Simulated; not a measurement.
**P24 sheet: levels of theory**

The task, for P24 sheet: compare levels of theory; the runs are relaxing the atoms and single point.

Computed with an electronic-structure code (DFT PBE+D3(BJ), scalar-relativistic, plane waves, PAW, and further levels as typed in the inputs, unless a step's input says otherwise).

2 further runs of the same task are left out: 2 that didn't finish.

### Step 1. The structure to begin with

The structure is orthorhombic, space group Pbcm (No. 57). Conventional cell: a = 44.326 Å, b = 4.376 Å, c = 3.314 Å, α = 90.00°, β = 90.00°, γ = 90.00°. Around P (site symmetry m) lie 3 P at 2.22 to 2.24 Å.

Structure file:

```xyz
24
Lattice="3.3136 0.0000 0.0000 0.0000 4.3763 0.0000 0.0000 0.0000 44.3258" Properties=species:S:1:pos:R:3 pbc="T T T"
P     0.0000    0.3526   10.1308
P     0.0000    4.0237    8.0000
P     1.6568    2.5407    8.0000
P     1.6568    1.8356   10.1308
P     1.6568    0.3526   15.3698
P     1.6568    4.0237   13.2390
P     0.0000    2.5407   13.2390
P     0.0000    1.8356   15.3698
P     0.0000    0.3526   20.6088
P     0.0000    4.0237   18.4780
P     1.6568    2.5407   18.4780
P     1.6568    1.8356   20.6088
P     1.6568    0.3526   25.8478
P     1.6568    4.0237   23.7170
P     0.0000    2.5407   23.7170
P     0.0000    1.8356   25.8478
P     0.0000    0.3526   31.0868
P     0.0000    4.0237   28.9560
P     1.6568    2.5407   28.9560
P     1.6568    1.8356   31.0868
P     1.6568    0.3526   36.3258
P     1.6568    4.0237   34.1950
P     0.0000    2.5407   34.1950
P     0.0000    1.8356   36.3258
```

### Step 2. Relaxing the atoms: P24 sheet, no spin

input.yaml

```yaml
crystal:
  lattice:
    - [3.3136, 0.0, 0.0]
    - [0.0, 4.3763, 0.0]
    - [0.0, 0.0, 44.32580608]
  atoms:
    - { symbol: P, position: [0.0, 0.08056, 0.2285532284] }
    - { symbol: P, position: [0.0, 0.91944, 0.1804817714] }
    - { symbol: P, position: [0.5, 0.58056, 0.1804817714] }
    - { symbol: P, position: [0.5, 0.41944, 0.2285532284] }
    - { symbol: P, position: [0.5, 0.08056, 0.3467462284] }
    - { symbol: P, position: [0.5, 0.91944, 0.2986747714] }
    - { symbol: P, position: [0.0, 0.58056, 0.2986747714] }
    - { symbol: P, position: [0.0, 0.41944, 0.3467462284] }
    - { symbol: P, position: [0.0, 0.08056, 0.4649392285] }
    - { symbol: P, position: [0.0, 0.91944, 0.4168677715] }
    - { symbol: P, position: [0.5, 0.58056, 0.4168677715] }
    - { symbol: P, position: [0.5, 0.41944, 0.4649392285] }
    - { symbol: P, position: [0.5, 0.08056, 0.5831322285] }
    - { symbol: P, position: [0.5, 0.91944, 0.5350607715] }
    - { symbol: P, position: [0.0, 0.58056, 0.5350607715] }
    - { symbol: P, position: [0.0, 0.41944, 0.5831322285] }
    - { symbol: P, position: [0.0, 0.08056, 0.7013252286] }
    - { symbol: P, position: [0.0, 0.91944, 0.6532537716] }
    - { symbol: P, position: [0.5, 0.58056, 0.6532537716] }
    - { symbol: P, position: [0.5, 0.41944, 0.7013252286] }
    - { symbol: P, position: [0.5, 0.08056, 0.8195182286] }
    - { symbol: P, position: [0.5, 0.91944, 0.7714467716] }
    - { symbol: P, position: [0.0, 0.58056, 0.7714467716] }
    - { symbol: P, position: [0.0, 0.41944, 0.8195182286] }
  periodic: [true, true, false]
scf:
  occupations: { method: gaussian, width: 0.02 }
  n_extra_bands: 6
output:
  forces: true
  stress: false
  write_density: true
  write_potential: true
  elf: true
  volumetric_format: npy
kpoints:
  mp_grid: { grid: [12, 9, 1] }
hamiltonian:
  xc: pbe
  dispersion: d3bj
relax:
  f_tol: 0.004
  max_steps: 100
```

Launch:

```sh
dft run input.yaml --threads 8 --pin off --max-ram 30720MiB --backend cpu --events-out ev --progress --plain --runs-dir out
```

Output:

```text
Warning: crystal.periodic: the lattice vector that does not repeat stood 0.000° off the slab's normal, 44.326 Å along it as the deck builds it. The run solves the slab on a vector along the normal, 80.452 Å long, with every atom where it was (on the deck's vector they left 16.00 Å outside them, and the widest stretch free of ions among them is 3.11 Å). A fractional position that the run reports is one of the run's cell, which starts as this one, and not of the deck's: it goes into a deck with that cell's vectors. The slab on that cell runs as it stands in a deck that lists each atom with its symbol and moment, types crystal.periodic and leaves out crystal.checkpoint, crystal.saddle_side, crystal.structure_sha256, crystal.space_group, crystal.setting, crystal.reduce_to_primitive, crystal.supercell, crystal.defects and each atom's wyckoff. Where those keys changed the vectors of the plane, lay the indices of each lattice_plane and lattice_line anew on these rows. Along the normal they count this vector already. An outside_sphere can name other atoms there (type this run's as sites). In the order of the run's atom list the slab is: crystal.lattice: [[3.3136, 0.0, 0.0], [0.0, 4.3763, 0.0], [0.0, 0.0, 80.45161215979485]]; position: [0.0, 0.08055999999999999, 0.12592421468067425]; position: [0.0, 0.91944, 0.09943865368616235]; position: [0.49999999999999994, 0.5805599999999999, 0.09943865368616235]; position: [0.49999999999999994, 0.4194399999999999, 0.12592421468067425]; position: [0.49999999999999994, 0.08055999999999999, 0.19104410298828972]; position: [0.49999999999999994, 0.91944, 0.16455854199377784]; position: [0.0, 0.5805599999999999, 0.16455854199377784]; position: [0.0, 0.4194399999999999, 0.19104410298828972]; position: [0.0, 0.08055999999999999, 0.25616399135100143]; position: [0.0, 0.91944, 0.22967843035648955]; position: [0.49999999999999994, 0.5805599999999999, 0.22967843035648955]; position: [0.49999999999999994, 0.4194399999999999, 0.25616399135100143]; position: [0.49999999999999994, 0.08055999999999999, 0.3212838796586169]; position: [0.49999999999999994, 0.91944, 0.29479831866410505]; position: [0.0, 0.5805599999999999, 0.29479831866410505]; position: [0.0, 0.4194399999999999, 0.3212838796586169]; position: [0.0, 0.08055999999999999, 0.38640376802132864]; position: [0.0, 0.91944, 0.3599182070268167]; position: [0.49999999999999994, 0.5805599999999999, 0.3599182070268167]; position: [0.49999999999999994, 0.4194399999999999, 0.38640376802132864]; position: [0.49999999999999994, 0.08055999999999999, 0.45152365632894415]; position: [0.49999999999999994, 0.91944, 0.42503809533443215]; position: [0.0, 0.5805599999999999, 0.42503809533443215]; position: [0.0, 0.4194399999999999, 0.45152365632894415];
Warning: RAYON_NUM_THREADS=8 ignored (pool sized by the plan → 8); use --threads N
crystal.periodic: the lattice vector that does not repeat stood 0.000° off the slab's normal, 44.326 Å along it as the deck builds it. The run solves the slab on a vector along the normal, 80.452 Å long, with every atom where it was (on the deck's vector they left 16.00 Å outside them, and the widest stretch free of ions among them is 3.11 Å). A fractional position that the run reports is one of the run's cell, which starts as this one, and not of the deck's: it goes into a deck with that cell's vectors. The slab on that cell runs as it stands in a deck that lists each atom with its symbol and moment, types crystal.periodic and leaves out crystal.checkpoint, crystal.saddle_side, crystal.structure_sha256, crystal.space_group, crystal.setting, crystal.reduce_to_primitive, crystal.supercell, crystal.defects and each atom's wyckoff. Where those keys changed the vectors of the plane, lay the indices of each lattice_plane and lattice_line anew on these rows. Along the normal they count this vector already. An outside_sphere can name other atoms there (type this run's as sites). In the order of the run's atom list the slab is: crystal.lattice: [[3.3136, 0.0, 0.0], [0.0, 4.3763, 0.0], [0.0, 0.0, 80.45161215979485]]; position: [0.0, 0.08055999999999999, 0.12592421468067425]; position: [0.0, 0.91944, 0.09943865368616235]; position: [0.49999999999999994, 0.5805599999999999, 0.09943865368616235]; position: [0.49999999999999994, 0.4194399999999999, 0.12592421468067425]; position: [0.49999999999999994, 0.08055999999999999, 0.19104410298828972]; position: [0.49999999999999994, 0.91944, 0.16455854199377784]; position: [0.0, 0.5805599999999999, 0.16455854199377784]; position: [0.0, 0.4194399999999999, 0.19104410298828972]; position: [0.0, 0.08055999999999999, 0.25616399135100143]; position: [0.0, 0.91944, 0.22967843035648955]; position: [0.49999999999999994, 0.5805599999999999, 0.22967843035648955]; position: [0.49999999999999994, 0.4194399999999999, 0.25616399135100143]; position: [0.49999999999999994, 0.08055999999999999, 0.3212838796586169]; position: [0.49999999999999994, 0.91944, 0.29479831866410505]; position: [0.0, 0.5805599999999999, 0.29479831866410505]; position: [0.0, 0.4194399999999999, 0.3212838796586169]; position: [0.0, 0.08055999999999999, 0.38640376802132864]; position: [0.0, 0.91944, 0.3599182070268167]; position: [0.49999999999999994, 0.5805599999999999, 0.3599182070268167]; position: [0.49999999999999994, 0.4194399999999999, 0.38640376802132864]; position: [0.49999999999999994, 0.08055999999999999, 0.45152365632894415]; position: [0.49999999999999994, 0.91944, 0.42503809533443215]; position: [0.0, 0.5805599999999999, 0.42503809533443215]; position: [0.0, 0.4194399999999999, 0.45152365632894415];
scf.n_extra_bands = 6 over 60 filled bands (N_el = 120.0): the run solves 66 bands
Engine: dft, x86_64-unknown-linux-gnu
Pseudopotentials: kind: paw
Pseudopotential: P, paw, valence charge 5, recommended cutoff 420 eV (normal), P.paw
Functional definition: PBE
  parameter kappa = 0.804
  parameter beta = 0.06672455060314922
  exchange = pbe_x(kappa = kappa, mu = beta*pi^2/3)
  correlation = pbe_c(beta = beta)
Crystal: 24 atoms, lattice volume = 1166.654 Å³
Basis set: ecut = 420 eV, 22953 PW (Γ), exchange–correlation on 48×60×1080 points (8 copies of the dense FFT grid, shifted against one another)
Bands: 66, of which v1, the nominal top of the filled ones, is band 60 counted from 1 (59 counted from 0)
Symmetry: 8 space group operations
Space group: Pbcm (ITA 57), of the structure as read, at distance tolerance 1.1e-4 Å
k-points: 35 of 108
Non-local potential: P, projectors of the file, l = 0: 2, l = 1: 2, l = 2: 2
PAW form: soft (Blöchl's): semilocal exchange-correlation on the pseudo side does not see the compensation charge
PAW one-centre angular grid: P, 110 points (default); XC on 64 Gauss nodes
Initial density: superposition of atomic densities (neutral atoms: chi_scale 0, normalization atom), corrected by the library's trained network
Initial wavefunctions: pseudopotential atomic-orbital guess
Functional: x = pbe(κ = 0.804, μ = 0.2195149727645171), c = pbe(β = 0.06672455060314922)
SCF iter   1: F=—  HF=-18144.247474 eV  |F-HF|=—  |Δ(HF+E_count)|=         —  Δρ=1.48e-3  dr2=2.14e-1  ethr=1.77e-3  ⟨swp⟩=14.7  Hψ=18414  notcnv=0
preconditioner: auto → LDOS  [insulator: Δε(μ)=0.035 eV  Ē_g=7.998 eV  σ=0.020 eV  W_gap=0.78  n_scr=108 (ndim 8)  ℏωp=11.9 eV  f_vac=0.597  D(μ)=1.02/eV (n_scr^D=10)  ε∞_Penn≈3.2  β→1.0]
SCF iter   2: F=—  HF=-18144.331287 eV  |F-HF|=—  |Δ(HF+E_count)|=   8.38e-2  Δρ=2.41e-3  dr2=8.82e-1  ethr=1.78e-4  ⟨swp⟩=6.3  Hψ=6151  notcnv=0  defer=47  recentre
SCF iter   3: F=—  HF=-18144.237117 eV  |F-HF|=—  |Δ(HF+E_count)|=   9.42e-2  Δρ=7.26e-4  dr2=5.33e-2  ethr=1.78e-4  ⟨swp⟩=7.0  Hψ=5449  notcnv=0  defer=54
SCF iter   4: F=—  HF=-18144.231305 eV  |F-HF|=—  |Δ(HF+E_count)|=   5.81e-3  Δρ=1.54e-4  dr2=1.62e-3  ethr=4.44e-5  ⟨swp⟩=4.7  Hψ=4613  notcnv=0  defer=48
SCF iter   5: F=—  HF=-18144.231442 eV  |F-HF|=—  |Δ(HF+E_count)|=   1.37e-4  Δρ=5.70e-5  dr2=2.64e-4  ethr=1.35e-6  ⟨swp⟩=3.5  Hψ=5714  notcnv=0  defer=42
SCF iter   6: F=—  HF=-18144.231642 eV  |F-HF|=—  |Δ(HF+E_count)|=   2.00e-4  Δρ=2.17e-5  dr2=3.13e-5  ethr=2.20e-7  ⟨swp⟩=2.7  Hψ=4484  notcnv=0  defer=42
SCF iter   7: F=—  HF=-18144.231638 eV  |F-HF|=—  |Δ(HF+E_count)|=   3.98e-6  Δρ=8.38e-6  dr2=6.91e-6  ethr=2.61e-8  ⟨swp⟩=2.9  Hψ=5097  notcnv=0  defer=42
SCF iter   8: F=—  HF=-18144.231637 eV  |F-HF|=—  |Δ(HF+E_count)|=   5.52e-7  Δρ=2.98e-6  dr2=7.38e-7  ethr=5.76e-9  ⟨swp⟩=2.7  Hψ=4173  notcnv=0  defer=42
SCF iter   9: F=-18144.231637 eV  HF=-18144.231637 eV  |F-HF|=3.10e-8  |Δ(HF+E_count)|=   1.63e-8  Δρ=1.18e-6  dr2=5.79e-8  ethr=3.33e-10  ⟨swp⟩=15.7  Hψ=28123  notcnv=0
SCF 1 converged in 9 iterations: F = -18144.231637 eV  dr2 = 5.79e-8
relax step   1: F+E_penalty+E_count = -18144.23163708 eV  Δ(F+E_penalty+E_count) = +0.000e0 eV  max|allowed force component| = 1.194e-1 eV/Å  Δτ_max = 0.0000 Å  (9 SCF iters, dr2 threshold 4.00e-7 eV, accepted)
[... from here on, the SCF cycles and remarks between the steps are left out ...]
relax step   2: F+E_penalty+E_count = -18144.25607946 eV  Δ(F+E_penalty+E_count) = -2.444e-2 eV  max|allowed force component| = 6.744e-2 eV/Å  Δτ_max = 0.1924 Å  (10 SCF iters, dr2 threshold 8.91e-7 eV, accepted)
relax step   3: F+E_penalty+E_count = -18144.27406401 eV  Δ(F+E_penalty+E_count) = -1.798e-2 eV  max|allowed force component| = 1.005e-1 eV/Å  Δτ_max = 0.1948 Å  (9 SCF iters, dr2 threshold 2.84e-7 eV, accepted)
relax step   4: F+E_penalty+E_count = -18144.22742627 eV  Δ(F+E_penalty+E_count) = +4.664e-2 eV  max|allowed force component| = 2.575e-1 eV/Å  Δτ_max = 0.1947 Å  (8 SCF iters, dr2 threshold 3.22e-6 eV, rejected (line search))
relax step   5: F+E_penalty+E_count = -18144.28831305 eV  Δ(F+E_penalty+E_count) = -1.425e-2 eV  max|allowed force component| = 1.103e-2 eV/Å  Δτ_max = 0.0529 Å  (8 SCF iters, dr2 threshold 1.00e-7 eV, accepted)
relax step   6: F+E_penalty+E_count = -18144.28922917 eV  Δ(F+E_penalty+E_count) = -9.161e-4 eV  max|allowed force component| = 9.656e-3 eV/Å  Δτ_max = 0.0231 Å  (8 SCF iters, accepted)
relax step   7: F+E_penalty+E_count = -18144.28952701 eV  Δ(F+E_penalty+E_count) = -2.978e-4 eV  max|allowed force component| = 1.331e-2 eV/Å  Δτ_max = 0.0223 Å  (9 SCF iters, accepted)
relax step   8: F+E_penalty+E_count = -18144.28954816 eV  Δ(F+E_penalty+E_count) = -2.115e-5 eV  max|allowed force component| = 1.026e-2 eV/Å  Δτ_max = 0.0014 Å  (5 SCF iters, dr2 threshold 1.36e-7 eV, accepted)
relax step   9: F+E_penalty+E_count = -18144.28958488 eV  Δ(F+E_penalty+E_count) = -3.672e-5 eV  max|allowed force component| = 1.863e-3 eV/Å  Δτ_max = 0.0015 Å  (6 SCF iters, accepted)
NSCF: frozen V_eff on 35 k-points
the band table was solved once a step of the walk had ended and its energy, with any forces and stress, was formed, with the checks that follow a solve (14231 applications of the Hamiltonian). They found nothing against the state; the energy, forces and stress were not computed again (output.eigenvalues in the input reference)
SCF converged after 6 iterations
Free energy (F): -18144.289585 eV
Harris-Foulkes:  -18144.289585 eV  (|F-HF|=2.67e-9)
Internal energy: -18144.289419 eV  (E = F + TS)
E sigma→0 (E₀):  -18144.289502 eV
Entropy (-TS):   -0.000166 eV (-0.007 meV/atom)
Fermi energy:    -4.415284 eV
--- Per-component energies (eV) ---
  E_band       = -1348.232048
  E_kinetic    = 1682.544418
  E_local      = -896968.026400  (includes V_loc(G=0)·N_el)
  E_nonlocal   = 813.984203
  E_hartree    = 447378.799269
  E_xc         = -1472.008955
  E_vxc        = -1453.641137  (∫ρ·V_xc dr)
  E_paw        = -13663.884207  (= ΣΔE_a)
  E_vpaw       = -180.672219  (= ΣTr[D̂ρ^β])
  E_aug_tail   = 0.000075  (compensation charges beyond the density's cutoff)
  E_ewald      = 444092.843169
  E_disp       = -8.540992  (pairwise vdW)
  E_smearing   = -0.000166  (= −TS)
  E_closure    = 0.000000  (closes the sum)
  Σ components = -18144.289585   (vs F -18144.289585, Δ=0.00e0)
--- Forces (eV/Å), atoms counted from 1 ---
  atom   1  P     -0.00000000    -0.00186273    -0.00018287
  atom   2  P      0.00000000    -0.00038518     0.00041255
  atom   3  P     -0.00000000     0.00038518     0.00041255
  atom   4  P      0.00000000     0.00186273    -0.00018287
  atom   5  P     -0.00000000    -0.00008445    -0.00008231
  atom   6  P      0.00000000     0.00118814     0.00025545
  atom   7  P     -0.00000000    -0.00118814     0.00025545
  atom   8  P      0.00000000     0.00008445    -0.00008231
  atom   9  P     -0.00000000    -0.00149878    -0.00034019
  atom  10  P      0.00000000     0.00037527     0.00038196
  atom  11  P     -0.00000000    -0.00037527     0.00038196
  atom  12  P      0.00000000     0.00149878    -0.00034019
  atom  13  P     -0.00000000    -0.00037527    -0.00038196
  atom  14  P      0.00000000     0.00149878     0.00034019
  atom  15  P     -0.00000000    -0.00149878     0.00034019
  atom  16  P      0.00000000     0.00037527    -0.00038196
  atom  17  P     -0.00000000    -0.00118814    -0.00025545
  atom  18  P      0.00000000     0.00008445     0.00008231
  atom  19  P     -0.00000000    -0.00008445     0.00008231
  atom  20  P      0.00000000     0.00118814    -0.00025545
  atom  21  P     -0.00000000     0.00038518    -0.00041255
  atom  22  P      0.00000000     0.00186273     0.00018287
  atom  23  P     -0.00000000    -0.00186273     0.00018287
  atom  24  P      0.00000000    -0.00038518    -0.00041255
  max |Σ_I F_I| component: 5.55e-17 eV/Å
--- Band table (eV; the first three rows and the last of 35) ---
  k-point 0: bands = ["-20.3200", "-20.2775", "-20.2073", "-20.1312", "-20.0718", "-20.0315", "-17.8981", "-17.7813", "-17.6164", "-17.4480", "-17.3143", "-17.2253", "-14.0191", "-13.9911", "-13.9447", "-13.8966", "-13.8648", "-13.8486", "-11.5115", "-11.3775", "-11.1770", "-10.9358", "-10.6736", "-10.4126", "-10.0591", "-10.0454", "-9.9029", "-9.7905", "-9.6910", "-9.5498", "-9.4515", "-9.3898", "-9.3548", "-9.3375", "-9.2411", "-9.1025", "-8.6621", "-8.6295", "-8.5727", "-8.5121", "-8.4665", "-8.4341", "-7.3481", "-7.3219", "-7.1903", "-7.0244", "-6.9565", "-6.9452", "-6.8591", "-6.7651", "-6.6968", "-6.6504", "-6.5777", "-6.1604", "-5.9249", "-5.6291", "-5.2242", "-4.7887", "-4.4023", "-4.3761", "-4.1339", "-4.0764", "-3.7832", "-3.7295", "-3.7077", "-3.6983"]
[... 3 lines left out ...]
  the weakly bound empty levels are not read free of the cell's end (no_gap_told)
--- Relaxed structure (9 steps of the walk, 8 accepted, 0 SCFs on fresh bases) ---
  F+E_penalty+E_count = -18144.28958488 eV   max|allowed force component| = 1.863e-3 eV/Å
  cell:  # Å, volume = 1166.6536 Å³
    - [3.3136, 0.0, 0.0]
    - [0.0, 4.3763, 0.0]
    - [0.0, 0.0, 80.45161215979485]
  atoms:
    - { symbol: P, position: [-6.060664953333931e-32, 0.07959571451619876, 0.1303557122778418] }
    - { symbol: P, position: [-6.014172261147845e-32, 0.9195982050973152, 0.10378724346064866] }
    - { symbol: P, position: [0.4999999999999999, 0.5804017949026846, 0.10378724346064866] }
    - { symbol: P, position: [0.4999999999999999, 0.42040428548380104, 0.1303557122778418] }
    - { symbol: P, position: [0.4999999999999999, 0.07951591852877964, 0.19372608272735992] }
    - { symbol: P, position: [0.4999999999999999, 0.9203758249984125, 0.16710052662020924] }
    - { symbol: P, position: [4.40873145702459e-32, 0.5796241750015875, 0.16710052662020924] }
    - { symbol: P, position: [4.017684714108616e-32, 0.42048408147122024, 0.19372608272735992] }
    - { symbol: P, position: [1.7167788194006768e-32, 0.07947143870608536, 0.25711801984059457] }
    - { symbol: P, position: [1.758910990806965e-32, 0.9205148816330762, 0.23048663735484196] }
    - { symbol: P, position: [0.4999999999999999, 0.5794851183669237, 0.23048663735484196] }
    - { symbol: P, position: [0.4999999999999999, 0.42052856129391447, 0.25711801984059457] }
    - { symbol: P, position: [0.4999999999999999, 0.07948511836692397, 0.32047567266026444] }
    - { symbol: P, position: [0.4999999999999999, 0.9205285612939146, 0.2938442901745119] }
    - { symbol: P, position: [1.7531069736656278e-32, 0.5794714387060852, 0.2938442901745119] }
    - { symbol: P, position: [1.7458339413437899e-32, 0.4205148816330759, 0.32047567266026444] }
    - { symbol: P, position: [4.492281427197143e-32, 0.07962417500158754, 0.3838617833948973] }
    - { symbol: P, position: [3.888362471476666e-32, 0.9204840814712202, 0.35723622728774657] }
    - { symbol: P, position: [0.4999999999999999, 0.5795159185287794, 0.35723622728774657] }
    - { symbol: P, position: [0.4999999999999999, 0.42037582499841225, 0.3838617833948973] }
    - { symbol: P, position: [0.4999999999999999, 0.08040179490268481, 0.44717506655445777] }
    - { symbol: P, position: [0.4999999999999999, 0.9204042854838014, 0.42060659773726466] }
    - { symbol: P, position: [-5.817279412702064e-32, 0.5795957145161986, 0.42060659773726466] }
    - { symbol: P, position: [-5.938614858382814e-32, 0.4195982050973151, 0.44717506655445777] }
```

Run time: 2.9 min. Hardware: 8 threads of Intel Xeon Platinum 8488C (Sapphire Rapids), shared host; peak memory 5.2 GiB.

Relaxation path:

| step | E - E(step 1) (eV/cell) | largest force component (eV/Å) |
| --- | --- | --- |
| 1 | 0.0000 | 0.1194 |
| 2 | -0.0244 | 0.0674 |
| 3 | -0.0424 | 0.1005 |
| 4 | 0.0042 | 0.2575 |
| 5 | -0.0567 | 0.0110 |
| 6 | -0.0576 | 0.0097 |
| 7 | -0.0579 | 0.0133 |
| 8 | -0.0579 | 0.0103 |
| 9 | -0.0579 | 0.0019 |

Step 1 is the start. Step 4 was tried and not accepted.

Density in a lattice plane of the grid's cell (edges 4.38 and 80.45 Å, at 0.000 of the third edge), which holds P.

Values in e/Å³, 12 rows by 6 columns:
```
0.00 0.00 0.00 0.00 0.00 0.00
0.00 0.00 0.00 0.00 0.00 0.00
0.00 0.00 0.00 0.00 0.00 0.00
0.00 0.00 0.00 0.00 0.00 0.00
0.00 0.00 0.00 0.00 0.00 0.00
0.00 0.00 0.00 0.00 0.00 0.00
0.09 0.06 0.32 0.63 0.48 0.30
0.06 0.09 0.28 0.36 0.11 0.04
0.79 0.59 0.25 0.08 0.06 0.29
0.10 0.06 0.34 0.36 0.35 0.36
0.05 0.02 0.01 0.01 0.02 0.04
0.00 0.00 0.00 0.00 0.00 0.00
```
Columns run along the first of these edges and rows up along the second, over one cell in 6 and 12 even steps from the bottom left corner. Atoms in the plane (fractional): P at (0.08, 0.13), P at (0.92, 0.10), P at (0.58, 0.17), P at (0.42, 0.19), P at (0.08, 0.26), P at (0.92, 0.23), P at (0.58, 0.29), P at (0.42, 0.32), P at (0.08, 0.38), P at (0.92, 0.36), P at (0.58, 0.42), P at (0.42, 0.45).

ELF in the same plane.

Ten even steps from '0' (0.00) to '9' (0.94):
```
000000
000000
000000
000000
000000
000000
000000
000000
000000
000000
141490
740101
990036
006744
854006
035990
211530
690042
000000
000000
```
Columns run along the first of these edges and rows up along the second, over one cell in 6 and 20 even steps from the bottom left corner. Atoms in the plane (fractional): P at (0.08, 0.13), P at (0.92, 0.10), P at (0.58, 0.17), P at (0.42, 0.19), P at (0.08, 0.26), P at (0.92, 0.23), P at (0.58, 0.29), P at (0.42, 0.32), P at (0.08, 0.38), P at (0.92, 0.36), P at (0.58, 0.42), P at (0.42, 0.45).

Both are smooth fields of the valence electrons: close to the nuclei they are not physical.

The highest ELF values outside the cores: 0.98 beside P, off the lines to its neighbours, 0.9 Å from P; 0.89 on the P–P line, 1.0 Å from P.

(Part 1 of 2 ends here.)
